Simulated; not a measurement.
# KSi2: a trial structure relaxed, part 3 of 4

Aim: relax KSi2 from this start, ZrSi2 type (Cmcm, No. 63), and see where it ends.

DFT PBE, scalar-relativistic, plane waves, PAW. Earlier steps stand in the parts before.

**4. A loose first relaxation (candidate A)**

The input, input.yaml:

```yaml
crystal:
  lattice:
    - [1.5980227991, -12.1175391849, 0.0]
    - [1.5980227991, 12.1175391849, 0.0]
    - [0.0, 0.0, 3.7915718651]
  atoms:
    - { symbol: K, position: [0.8790641559, 0.1209358441, 0.75] }
    - { symbol: K, position: [0.1209358441, 0.8790641559, 0.25] }
    - { symbol: Si, position: [0.5276849054, 0.4723150946, 0.75] }
    - { symbol: Si, position: [0.4723150946, 0.5276849054, 0.25] }
    - { symbol: Si, position: [0.2434270605, 0.7565729395, 0.75] }
    - { symbol: Si, position: [0.7565729395, 0.2434270605, 0.25] }
basis:
  ecutwfc: 420
kpoints:
  mp_grid: { grid: [6, 6, 4] }
hamiltonian:
  xc: pbe
scf:
  occupations: { method: gaussian, width: 0.1 }
  lower_state_search: "off"
output:
  forces: true
  stress: true
  eigenvalues: true
relax:
  adjacent_minimum: "off"
  f_tol: 0.04
  max_steps: 70
  cell: { stress_tol: 0.4 }
```

Started as:

```bash
> dft run input.yaml --threads 1 --pin off --max-ram 2560MiB --backend cpu --events-out ev --progress --plain --runs-dir out
```

Output:

```text
Warning: RAYON_NUM_THREADS=1 ignored (pool sized by the plan → 1); use --threads N
basis.fft_grid_basis auto: the FFT boxes are laid along the combinations [[1, 1, 0], [0, 1, 0], [0, 0, 1]] of the cell's own vectors, 3.196, 12.222 and 3.792 Å long. The dense box has 24×90×27 points. Along the cell's own vectors, as sized, it would have 90×90×27, 3.75 times as many. Of the 8 symmetry operations that the crystal satisfies within crystal.symmetry.tolerance (time reversal apart; of a slab, those that keep its plane) the dense box along the cell's own vectors carries 8, and the one as laid loses 4 of those. basis.fft_grid_basis: typed keeps the cell's own vectors: state it where this run's energies or levels are differenced outside the engine with another run's, or held beside a run that keeps those vectors.
Engine: dft, aarch64-unknown-linux-gnu
Pseudopotentials: kind: paw
Pseudopotential: K, paw, valence charge 9, recommended cutoff 420 eV (normal), K.paw
Pseudopotential: Si, paw, valence charge 4, recommended cutoff 420 eV (normal), Si.paw
Functional definition: PBE
  parameter kappa = 0.804
  parameter beta = 0.06672455060314922
  exchange = pbe_x(kappa = kappa, mu = beta*pi^2/3)
  correlation = pbe_c(beta = beta)
Crystal: 6 atoms, lattice volume = 146.841 Å³
Basis set: ecut = 420 eV, 2889 PW (Γ), FFT grids on a1+a2, a2, a3, exchange–correlation on 48×180×54 points (8 copies of the dense FFT grid, shifted against one another)
Bands: 23, of which v1, the nominal top of the filled ones, is band 17 counted from 1 (16 counted from 0)
Symmetry: 8 space group operations
Space group: Cmcm (ITA 63), of the structure as read, at distance tolerance 5.3e-5 Å
k-points: 39 of 144
Non-local potential: K, projectors of the file, l = 0: 3, l = 1: 2, l = 2: 2
Non-local potential: Si, projectors of the file, l = 0: 2, l = 1: 2, l = 2: 2
PAW form: soft (Blöchl's): semilocal exchange-correlation on the pseudo side does not see the compensation charge
PAW one-centre angular grid: K, 110 points (default); XC on 64 Gauss nodes
PAW one-centre angular grid: Si, 110 points (default); XC on 64 Gauss nodes
Initial density: superposition of atomic densities (neutral atoms: chi_scale 0, normalization atom), corrected by the library's trained network
Initial wavefunctions: pseudopotential atomic-orbital guess
Functional: x = pbe(κ = 0.804, μ = 0.2195149727645171), c = pbe(β = 0.06672455060314922)
SCF iter   1: F=—  HF=-5617.028185 eV  |F-HF|=—  |Δ(HF+E_count)|=         —  Δρ=4.11e-3  dr2=4.21e-1  ethr=1.77e-3  ⟨swp⟩=7.8  Hψ=5122  notcnv=0
preconditioner: auto → Resta (q_TF=auto, 2.138 Å⁻¹)  ε∞=3.4  [insulator: Δε(μ)=0.112 eV  Ē_g=10.767 eV  σ=0.100 eV  W_gap=0.57  n_scr=26 (ndim 8)  ℏωp=16.8 eV  f_vac=0.000  D(μ)=2.18/eV (n_scr^D=6)  ε∞_Penn≈3.4]
SCF iter   2: F=—  HF=-5617.015440 eV  |F-HF|=—  |Δ(HF+E_count)|=   1.27e-2  Δρ=3.73e-3  dr2=2.85e-1  ethr=1.24e-3  ⟨swp⟩=1.0  Hψ=1209  notcnv=0  defer=2
preconditioner: auto → Kerker (q_TF=auto, 2.138 Å⁻¹)  [metal: Δε(μ)=0.042 eV  Ē_g=10.788 eV  σ=0.100 eV  W_gap=0.23  n_scr=26 (ndim 8)  ℏωp=16.8 eV  f_vac=0.000  D(μ)=3.79/eV (n_scr^D=26)]
SCF iter   3: F=—  HF=-5617.004451 eV  |F-HF|=—  |Δ(HF+E_count)|=   1.10e-2  Δρ=1.58e-3  dr2=8.47e-3  ethr=8.37e-4  ⟨swp⟩=1.0  Hψ=850  notcnv=0  defer=4
SCF iter   4: F=—  HF=-5617.003012 eV  |F-HF|=—  |Δ(HF+E_count)|=   1.44e-3  Δρ=9.55e-4  dr2=3.91e-3  ethr=2.49e-5  ⟨swp⟩=1.1  Hψ=852  notcnv=0  defer=4
SCF iter   5: F=—  HF=-5617.002419 eV  |F-HF|=—  |Δ(HF+E_count)|=   5.94e-4  Δρ=2.90e-4  dr2=2.38e-4  ethr=1.15e-5  ⟨swp⟩=2.0  Hψ=1158  notcnv=0  defer=4
SCF iter   6: F=—  HF=-5617.002447 eV  |F-HF|=—  |Δ(HF+E_count)|=   2.81e-5  Δρ=1.56e-4  dr2=4.81e-4  ethr=7.00e-7  ⟨swp⟩=2.3  Hψ=1207  notcnv=0  defer=4
SCF iter   7: F=—  HF=-5617.002429 eV  |F-HF|=—  |Δ(HF+E_count)|=   1.79e-5  Δρ=4.67e-5  dr2=1.86e-5  ethr=7.00e-7  ⟨swp⟩=1.0  Hψ=850  notcnv=0  defer=5
SCF iter   8: F=—  HF=-5617.002411 eV  |F-HF|=—  |Δ(HF+E_count)|=   1.83e-5  Δρ=1.37e-5  dr2=1.24e-6  ethr=5.46e-8  ⟨swp⟩=1.1  Hψ=887  notcnv=0  defer=5
SCF iter   9: F=-5617.002411 eV  HF=-5617.002411 eV  |F-HF|=3.65e-8  |Δ(HF+E_count)|=   1.88e-8  Δρ=3.58e-6  dr2=6.60e-8  ethr=2.94e-10  ⟨swp⟩=7.8  Hψ=4058  notcnv=0
SCF 1 converged in 9 iterations: F = -5617.002411 eV  dr2 = 6.60e-8
relax step   1: F+E_penalty+E_count = -5617.00241078 eV  Δ(F+E_penalty+E_count) = +0.000e0 eV  max|allowed force component| = 9.669e-2 eV/Å  Δτ_max = 0.0000 Å  P = +0.570 GPa  Ω = 146.841 Å³  (9 SCF iters, dr2 threshold 1.00e-7 eV, accepted)
Crystal: 6 atoms, lattice volume = 146.971 Å³
Basis set: ecut = 420 eV, 2881 PW (Γ), FFT grids on a1+a2, a2, a3, exchange–correlation on 48×180×54 points (8 copies of the dense FFT grid, shifted against one another)
Initial density: handed on by an earlier stage of this run
Initial wavefunctions: those handed on with the density
iter 1 solved again at ethr=1.31e-3 eV; its pass at ethr=3.10e-3 eV (dr2=4.45e-1 eV) is discarded
SCF iter   1: F=—  HF=-5617.074750 eV  |F-HF|=—  |Δ(HF+E_count)|=         —  Δρ=3.65e-3  dr2=4.44e-1  ethr=1.31e-3  ⟨swp⟩=1.0  Hψ=5423  notcnv=0
preconditioner: auto → Resta (q_TF=auto, 2.138 Å⁻¹)  ε∞=3.4  [insulator: Δε(μ)=0.161 eV  Ē_g=10.784 eV  σ=0.100 eV  W_gap=0.70  n_scr=22 (ndim 8)  ℏωp=16.8 eV  f_vac=0.000  D(μ)=1.24/eV (n_scr^D=4)  ε∞_Penn≈3.4]
SCF iter   2: F=—  HF=-5617.055831 eV  |F-HF|=—  |Δ(HF+E_count)|=   1.89e-2  Δρ=3.24e-3  dr2=2.69e-1  ethr=1.31e-3  ⟨swp⟩=1.5  Hψ=958  notcnv=0  defer=1
preconditioner: auto → Kerker (q_TF=auto, 2.138 Å⁻¹)  [metal: Δε(μ)=0.064 eV  Ē_g=10.783 eV  σ=0.100 eV  W_gap=0.34  n_scr=22 (ndim 8)  ℏωp=16.8 eV  f_vac=0.000  D(μ)=3.63/eV (n_scr^D=22)]
SCF iter   3: F=—  HF=-5617.046399 eV  |F-HF|=—  |Δ(HF+E_count)|=   9.43e-3  Δρ=1.20e-3  dr2=2.33e-2  ethr=7.92e-4  ⟨swp⟩=1.0  Hψ=1200  notcnv=0  defer=10
SCF iter   4: F=—  HF=-5617.046367 eV  |F-HF|=—  |Δ(HF+E_count)|=   3.20e-5  Δρ=1.25e-3  dr2=3.92e-2  ethr=6.86e-5  ⟨swp⟩=1.2  Hψ=859  notcnv=0  defer=10
SCF iter   5: F=—  HF=-5617.044933 eV  |F-HF|=—  |Δ(HF+E_count)|=   1.43e-3  Δρ=2.21e-4  dr2=1.22e-3  ethr=6.86e-5  ⟨swp⟩=1.0  Hψ=850  notcnv=0  defer=10
SCF iter   6: F=—  HF=-5617.044920 eV  |F-HF|=—  |Δ(HF+E_count)|=   1.30e-5  Δρ=1.85e-4  dr2=1.08e-3  ethr=3.59e-6  ⟨swp⟩=1.1  Hψ=852  notcnv=0  defer=10
SCF iter   7: F=—  HF=-5617.044885 eV  |F-HF|=—  |Δ(HF+E_count)|=   3.50e-5  Δρ=4.77e-5  dr2=7.17e-5  ethr=3.18e-6  ⟨swp⟩=1.0  Hψ=850  notcnv=0  defer=10
SCF iter   8: F=—  HF=-5617.044863 eV  |F-HF|=—  |Δ(HF+E_count)|=   2.20e-5  Δρ=1.13e-5  dr2=3.47e-6  ethr=2.11e-7  ⟨swp⟩=1.0  Hψ=870  notcnv=0  defer=9
SCF iter   9: F=—  HF=-5617.044863 eV  |F-HF|=—  |Δ(HF+E_count)|=   8.95e-8  Δρ=1.03e-5  dr2=3.35e-6  ethr=1.02e-8  ⟨swp⟩=1.2  Hψ=862  notcnv=0  defer=9
SCF iter  10: F=-5617.044863 eV  HF=-5617.044863 eV  |F-HF|=1.13e-8  |Δ(HF+E_count)|=   1.26e-7  Δρ=9.75e-7  dr2=1.26e-8  ethr=1.76e-9  ⟨swp⟩=6.6  Hψ=3510  notcnv=0
SCF 2 converged in 10 iterations: F = -5617.044863 eV  dr2 = 1.26e-8
relax step   2: F+E_penalty+E_count = -5617.04486298 eV  Δ(F+E_penalty+E_count) = -4.245e-2 eV  max|allowed force component| = 2.987e-1 eV/Å  Δτ_max = 0.0242 Å  P = +0.103 GPa  Ω = 146.971 Å³  energy of the carried Pulay correction = -1.001e-5 eV  (10 SCF iters, dr2 threshold 6.00e-7 eV, accepted)
Crystal: 6 atoms, lattice volume = 144.928 Å³
Basis set: ecut = 420 eV, 2857 PW (Γ), FFT grids on a1+a2, a2, a3, exchange–correlation on 48×180×54 points (8 copies of the dense FFT grid, shifted against one another)
iter 1 solved again at ethr=6.12e-4 eV; its pass at ethr=3.10e-3 eV (dr2=2.08e-1 eV) is discarded
SCF iter   1: F=—  HF=-5617.030491 eV  |F-HF|=—  |Δ(HF+E_count)|=         —  Δρ=3.29e-3  dr2=2.08e-1  ethr=6.12e-4  ⟨swp⟩=1.0  Hψ=5471  notcnv=0
preconditioner: auto → Kerker (q_TF=auto, 2.143 Å⁻¹)  [metal: Δε(μ)=0.062 eV  Ē_g=10.819 eV  σ=0.100 eV  W_gap=0.34  n_scr=22 (ndim 8)  ℏωp=16.9 eV  f_vac=0.000  D(μ)=3.66/eV (n_scr^D=22)]
SCF iter   2: F=—  HF=-5617.018977 eV  |F-HF|=—  |Δ(HF+E_count)|=   1.15e-2  Δρ=1.79e-3  dr2=7.68e-2  ethr=6.12e-4  ⟨swp⟩=1.0  Hψ=897  notcnv=0
SCF iter   3: F=—  HF=-5617.011448 eV  |F-HF|=—  |Δ(HF+E_count)|=   7.53e-3  Δρ=5.38e-4  dr2=5.54e-3  ethr=2.26e-4  ⟨swp⟩=1.0  Hψ=897  notcnv=0
SCF iter   4: F=—  HF=-5617.010708 eV  |F-HF|=—  |Δ(HF+E_count)|=   7.39e-4  Δρ=2.61e-4  dr2=3.26e-4  ethr=1.63e-5  ⟨swp⟩=1.2  Hψ=1215  notcnv=0
SCF iter   5: F=—  HF=-5617.010685 eV  |F-HF|=—  |Δ(HF+E_count)|=   2.31e-5  Δρ=1.10e-4  dr2=2.89e-4  ethr=9.60e-7  ⟨swp⟩=2.4  Hψ=1128  notcnv=0
SCF iter   6: F=—  HF=-5617.010671 eV  |F-HF|=—  |Δ(HF+E_count)|=   1.46e-5  Δρ=4.63e-5  dr2=8.15e-6  ethr=8.50e-7  ⟨swp⟩=1.0  Hψ=850  notcnv=0
SCF iter   7: F=—  HF=-5617.010670 eV  |F-HF|=—  |Δ(HF+E_count)|=   6.23e-7  Δρ=1.78e-5  dr2=3.28e-6  ethr=2.40e-8  ⟨swp⟩=2.0  Hψ=1376  notcnv=0
SCF iter   8: F=-5617.010670 eV  HF=-5617.010670 eV  |F-HF|=4.15e-7  |Δ(HF+E_count)|=   8.40e-8  Δρ=7.83e-6  dr2=5.47e-7  ethr=1.76e-9  ⟨swp⟩=6.9  Hψ=4049  notcnv=0
SCF 3 converged in 8 iterations: F = -5617.010670 eV  dr2 = 5.47e-7
relax step   3: F+E_penalty+E_count = -5617.01066959 eV  Δ(F+E_penalty+E_count) = +3.419e-2 eV  max|allowed force component| = 9.298e-2 eV/Å  Δτ_max = 0.0566 Å  P = -0.277 GPa  Ω = 144.928 Å³  energy of the carried Pulay correction = +1.485e-4 eV  (8 SCF iters, dr2 threshold 6.00e-7 eV, rejected (line search))
Crystal: 6 atoms, lattice volume = 146.360 Å³
iter 1 solved again at ethr=4.81e-4 eV; its pass at ethr=3.10e-3 eV (dr2=1.63e-1 eV) is discarded
SCF iter   1: F=—  HF=-5617.071642 eV  |F-HF|=—  |Δ(HF+E_count)|=         —  Δρ=2.64e-3  dr2=1.64e-1  ethr=4.81e-4  ⟨swp⟩=1.0  Hψ=5553  notcnv=0
preconditioner: auto → Kerker (q_TF=auto, 2.139 Å⁻¹)  [metal: Δε(μ)=0.033 eV  Ē_g=10.790 eV  σ=0.100 eV  W_gap=0.18  n_scr=22 (ndim 8)  ℏωp=16.8 eV  f_vac=0.000  D(μ)=3.85/eV (n_scr^D=26)]
SCF iter   2: F=—  HF=-5617.064997 eV  |F-HF|=—  |Δ(HF+E_count)|=   6.64e-3  Δρ=9.34e-4  dr2=8.45e-3  ethr=4.81e-4  ⟨swp⟩=1.0  Hψ=897  notcnv=0
SCF iter   3: F=—  HF=-5617.064290 eV  |F-HF|=—  |Δ(HF+E_count)|=   7.07e-4  Δρ=4.53e-4  dr2=1.60e-3  ethr=2.49e-5  ⟨swp⟩=1.0  Hψ=897  notcnv=0
SCF iter   4: F=—  HF=-5617.064049 eV  |F-HF|=—  |Δ(HF+E_count)|=   2.41e-4  Δρ=1.11e-4  dr2=6.73e-5  ethr=4.70e-6  ⟨swp⟩=1.8  Hψ=1065  notcnv=0
SCF iter   5: F=—  HF=-5617.064031 eV  |F-HF|=—  |Δ(HF+E_count)|=   1.78e-5  Δρ=3.58e-5  dr2=2.15e-5  ethr=1.98e-7  ⟨swp⟩=2.3  Hψ=1484  notcnv=0
SCF iter   6: F=—  HF=-5617.064027 eV  |F-HF|=—  |Δ(HF+E_count)|=   4.37e-6  Δρ=1.14e-5  dr2=2.29e-6  ethr=6.32e-8  ⟨swp⟩=1.0  Hψ=897  notcnv=0
SCF iter   7: F=—  HF=-5617.064028 eV  |F-HF|=—  |Δ(HF+E_count)|=   1.13e-6  Δρ=3.74e-6  dr2=7.26e-8  ethr=6.74e-9  ⟨swp⟩=1.0  Hψ=898  notcnv=0
SCF iter   8: F=—  HF=-5617.064028 eV  |F-HF|=—  |Δ(HF+E_count)|=   1.83e-9  Δρ=1.29e-6  dr2=4.97e-9  ethr=2.13e-10  ⟨swp⟩=2.4  Hψ=1299  notcnv=0
SCF iter   9: F=-5617.064028 eV  HF=-5617.064028 eV  |F-HF|=6.55e-11  |Δ(HF+E_count)|=   2.18e-9  Δρ=4.01e-7  dr2=3.41e-10  ethr=1.13e-11  ⟨swp⟩=4.8  Hψ=3292  notcnv=0
the search or the solves at the SCF's close seem to have found levels that the self-consistency loop had missed (the run counts 2). By its estimate they hold under 1e-12 electrons; where the run keeps them, the occupations were computed again with them
SCF 4 converged in 9 iterations: F = -5617.064028 eV  dr2 = 3.41e-10
relax step   4: F+E_penalty+E_count = -5617.06402808 eV  Δ(F+E_penalty+E_count) = -1.917e-2 eV  max|allowed force component| = 1.274e-1 eV/Å  Δτ_max = 0.0282 Å  P = -0.157 GPa  Ω = 146.360 Å³  energy of the carried Pulay correction = +3.716e-5 eV  (9 SCF iters, accepted)
Crystal: 6 atoms, lattice volume = 147.017 Å³
Basis set: ecut = 420 eV, 2897 PW (Γ), FFT grids on a1+a2, a2, a3, exchange–correlation on 48×180×54 points (8 copies of the dense FFT grid, shifted against one another)
iter 1 solved again at ethr=1.44e-5 eV; its pass at ethr=3.10e-3 eV (dr2=4.90e-3 eV) is discarded
SCF iter   1: F=—  HF=-5617.065528 eV  |F-HF|=—  |Δ(HF+E_count)|=         —  Δρ=6.89e-4  dr2=4.77e-3  ethr=1.44e-5  ⟨swp⟩=2.0  Hψ=5444  notcnv=0
preconditioner: auto → Kerker (q_TF=auto, 2.138 Å⁻¹)  [metal: Δε(μ)=0.022 eV  Ē_g=10.767 eV  σ=0.100 eV  W_gap=0.12  n_scr=22 (ndim 8)  ℏωp=16.8 eV  f_vac=0.000  D(μ)=3.34/eV (n_scr^D=16)]
SCF iter   2: F=—  HF=-5617.065357 eV  |F-HF|=—  |Δ(HF+E_count)|=   1.71e-4  Δρ=4.11e-4  dr2=1.46e-3  ethr=1.40e-5  ⟨swp⟩=1.0  Hψ=897  notcnv=0
SCF iter   3: F=—  HF=-5617.065272 eV  |F-HF|=—  |Δ(HF+E_count)|=   8.50e-5  Δρ=1.17e-4  dr2=2.39e-4  ethr=4.29e-6  ⟨swp⟩=1.0  Hψ=897  notcnv=0
SCF iter   4: F=—  HF=-5617.065231 eV  |F-HF|=—  |Δ(HF+E_count)|=   4.11e-5  Δρ=5.47e-5  dr2=1.63e-5  ethr=7.03e-7  ⟨swp⟩=1.1  Hψ=901  notcnv=0
SCF iter   5: F=—  HF=-5617.065230 eV  |F-HF|=—  |Δ(HF+E_count)|=   1.17e-6  Δρ=1.48e-5  dr2=1.15e-6  ethr=4.78e-8  ⟨swp⟩=2.1  Hψ=1117  notcnv=0
SCF iter   6: F=-5617.065230 eV  HF=-5617.065230 eV  |F-HF|=8.16e-10  |Δ(HF+E_count)|=   7.79e-8  Δρ=5.52e-6  dr2=9.81e-8  ethr=1.76e-9  ⟨swp⟩=6.1  Hψ=4097  notcnv=0
SCF 5 converged in 6 iterations: F = -5617.065230 eV  dr2 = 9.81e-8
relax step   5: F+E_penalty+E_count = -5617.06522994 eV  Δ(F+E_penalty+E_count) = -1.202e-3 eV  max|allowed force component| = 3.757e-2 eV/Å  Δτ_max = 0.0393 Å  P = -0.284 GPa  Ω = 147.017 Å³  energy of the carried Pulay correction = -1.356e-5 eV  (6 SCF iters, dr2 threshold 6.00e-7 eV, accepted)
Initial wavefunctions: pseudopotential atomic-orbital guess (no wavefunctions were taken with the density)
iter 1 solved again at ethr=1.26e-7 eV; its pass at ethr=3.10e-3 eV (dr2=4.27e-5 eV) is discarded
SCF iter   1: F=—  HF=-5617.065395 eV  |F-HF|=—  |Δ(HF+E_count)|=         —  Δρ=1.80e-5  dr2=1.45e-7  ethr=1.26e-7  ⟨swp⟩=3.1  Hψ=7753  notcnv=0
preconditioner: auto → Kerker (q_TF=auto, 2.138 Å⁻¹)  [metal: Δε(μ)=0.043 eV  Ē_g=10.769 eV  σ=0.100 eV  W_gap=0.24  n_scr=22 (ndim 8)  ℏωp=16.8 eV  f_vac=0.000  D(μ)=3.24/eV (n_scr^D=16)]
SCF iter   2: F=—  HF=-5617.065374 eV  |F-HF|=—  |Δ(HF+E_count)|=   2.11e-5  Δρ=9.78e-6  dr2=6.92e-8  ethr=4.26e-10  ⟨swp⟩=2.0  Hψ=1563  notcnv=0
SCF iter   3: F=—  HF=-5617.065374 eV  |F-HF|=—  |Δ(HF+E_count)|=   3.13e-7  Δρ=1.86e-6  dr2=1.92e-8  ethr=2.04e-10  ⟨swp⟩=2.1  Hψ=1357  notcnv=0
SCF iter   4: F=—  HF=-5617.065374 eV  |F-HF|=—  |Δ(HF+E_count)|=   4.01e-9  Δρ=1.02e-6  dr2=4.66e-9  ethr=5.65e-11  ⟨swp⟩=1.1  Hψ=901  notcnv=0
SCF iter   5: F=-5617.065374 eV  HF=-5617.065374 eV  |F-HF|=4.33e-10  |Δ(HF+E_count)|=   1.67e-9  Δρ=2.14e-7  dr2=5.57e-10  ethr=1.13e-11  ⟨swp⟩=5.6  Hψ=3588  notcnv=0
SCF 6 converged in 5 iterations: F = -5617.065374 eV  dr2 = 5.57e-10
relax step   6: F+E_penalty+E_count = -5617.06537437 eV  Δ(F+E_penalty+E_count) = -1.444e-4 eV  max|allowed force component| = 3.760e-2 eV/Å  Δτ_max = 0.0000 Å  P = -0.283 GPa  Ω = 147.017 Å³  stress off target by 3.80e-1 GPa  SCF on the basis re-selected at this cell (its energy is not comparable with the rows above)  (5 SCF iters)
basis re-selected at this cell: Δ(F+E_penalty+E_count) = -1.444e-4 eV, ΔP = +0.001 GPa vs the last step (what re-selecting the basis moved, of the pressure what is left beyond the Pulay correction that the steps carried, after the strain that the cell walked since its last selection, with what the two solves' SCF thresholds leave and, on support functions, any second-order correction that the steps lacked; it is no measure of the basis error at this ecutwfc). This SCF's stress stands 3.80e-1 GPa from its target on what of the cell is left free (relax.cell.stress_tol is 4.00e-1 GPa) and its largest allowed force component is 3.76e-2 eV/Å (relax.f_tol is 4.00e-2 eV/Å): within both
SCF converged after 5 iterations
Free energy (F): -5617.065374 eV
Harris-Foulkes:  -5617.065374 eV  (|F-HF|=4.33e-10)
Internal energy: -5617.049186 eV  (E = F + TS)
E sigma→0 (E₀):  -5617.057280 eV
Entropy (-TS):   -0.016188 eV (-2.698 meV/atom)
Fermi energy:    5.979822 eV
--- Per-component energies (eV) ---
  E_band       = -175.832495
  E_kinetic    = 664.702166
  E_local      = -1260.212600  (includes V_loc(G=0)·N_el)
  E_nonlocal   = 128.531897
  E_hartree    = 435.913679
  E_xc         = -489.544860
  E_vxc        = -514.614253  (∫ρ·V_xc dr)
  E_paw        = -3613.037036  (= ΣΔE_a)
  E_vpaw       = -66.067111  (= ΣTr[D̂ρ^β])
  E_aug_tail   = 0.000021  (compensation charges beyond the density's cutoff)
  E_ewald      = -1483.402452
  E_smearing   = -0.016188  (= −TS)
  E_closure    = 0.000000  (closes the sum)
  Σ components = -5617.065374   (vs F -5617.065374, Δ=0.00e0)
--- Forces (eV/Å), atoms counted from 1 ---
  atom   1  K      0.00000000     0.00492090     0.00000000
  atom   2  K     -0.00000000    -0.00492090     0.00000000
  atom   3  Si     0.00000000     0.03737595     0.00000000
  atom   4  Si    -0.00000000    -0.03737595    -0.00000000
  atom   5  Si     0.00000000     0.03759884     0.00000000
  atom   6  Si    -0.00000000    -0.03759884    -0.00000000
  max |Σ_I F_I| component: 0.00e0 eV/Å
--- Stress (GPa, compression-positive) ---
       -0.263403      -0.000000      -0.000000
       -0.000000      -0.379621       0.000000
       -0.000000       0.000000      -0.205210
  P = ⅓ Tr σ = -0.2827 GPa (-2.827 kbar)
--- Band table (eV; the first three rows and the last of 39) ---
  k-point 0: bands = ["-25.2510", "-25.2509", "-8.7708", "-8.7261", "-8.6182", "-8.6176", "-8.2598", "-8.2598", "-5.4322", "-4.4387", "0.4530", "2.1919", "2.9380", "3.9382", "4.4598", "4.7996", "6.7057", "7.3981", "7.8828", "8.0447", "8.9874", "9.2936", "9.3451"]
  k-point 1: bands = ["-25.2424", "-25.2423", "-8.7575", "-8.7550", "-8.7288", "-8.7016", "-8.2529", "-8.2529", "-4.8439", "-3.8868", "-0.2394", "-0.0629", "2.2285", "2.9153", "4.5564", "6.6381", "7.2935", "7.9273", "8.4978", "8.7848", "9.4608", "9.6840", "9.9065"]
  k-point 2: bands = ["-25.2337", "-25.2337", "-8.8858", "-8.8858", "-8.6851", "-8.6851", "-8.2459", "-8.2459", "-3.0938", "-3.0938", "-2.2733", "-2.2733", "3.2734", "3.2734", "4.3252", "4.3252", "8.0233", "8.0233", "9.5150", "9.5150", "10.0703", "10.0703", "10.2170"]
  k-point 38: bands = ["-25.2337", "-25.2337", "-8.8859", "-8.8859", "-8.6850", "-8.6850", "-8.2459", "-8.2459", "-3.0955", "-3.0955", "-2.2708", "-2.2708", "3.2711", "3.2711", "4.3142", "4.3142", "8.2597", "8.2597", "9.3371", "9.3371", "9.5155", "9.5155", "10.6977"]
--- Relaxed structure (5 steps of the walk, 4 accepted, 1 SCFs on fresh bases) ---
  F+E_penalty+E_count = -5617.06537437 eV   max|allowed force component| = 3.760e-2 eV/Å   (the final SCF, on the basis selected at the relaxed cell)
  cell:  # Å, volume = 147.0168 Å³
    - [1.5589311191309554, -12.155876931878108, 2.37712927545345e-33]
    - [1.5589311191309554, 12.155876931878108, -2.7701140341864008e-34]
    - [1.9377844057821685e-33, -4.152396361370577e-34, 3.879034242247018]
  atoms:
    - { symbol: K, position: [0.8767608791826058, 0.12323912081739402, 0.75] }
    - { symbol: K, position: [0.12323912081739402, 0.8767608791826058, 0.25] }
    - { symbol: Si, position: [0.5284041531208763, 0.47159584687912376, 0.75] }
    - { symbol: Si, position: [0.47159584687912376, 0.5284041531208763, 0.25] }
    - { symbol: Si, position: [0.24544649042557654, 0.7545535095744235, 0.75] }
    - { symbol: Si, position: [0.7545535095744235, 0.24544649042557654, 0.25] }
```

Run time: 57 s. Hardware: 1 thread of Arm Neoverse V1, shared host; peak memory 0.43 GiB.

Step by step:

```csv
step,E - E(step 1) (eV/cell),largest force component (eV/Å),pressure (GPa),volume (Å³)
1,0.0000,0.0967,0.57,146.84
2,-0.0425,0.2987,0.10,146.97
3,-0.0083,0.0930,-0.28,144.93
4,-0.0616,0.1274,-0.16,146.36
5,-0.0628,0.0376,-0.28,147.02
6,-0.0630,0.0376,-0.28,147.02
```

Step 1 is the start. Step 6 repeats the geometry before it on a plane-wave basis chosen anew for that cell, so its energy need not be comparable with the rows above. Step 3 was tried and not accepted.

Lengths and angles in the start's conventional setting:

|  | before | after | change |
| --- | --- | --- | --- |
| a (Å) | 3.196 | 3.118 | -2.4 % |
| b (Å) | 24.235 | 24.312 | +0.3 % |
| c (Å) | 3.792 | 3.879 | +2.3 % |
| volume (Å³/atom) | 24.47 | 24.50 | +0.1 % |
| shortest distance (Å) | 2.323 | 2.381 | +2.5 % |
| space group (0.01 Å) | Cmcm | Cmcm | same |

The run keeps the 8 symmetry operations of the start, so it could not have lowered the symmetry.

[end of part 3 of 4]
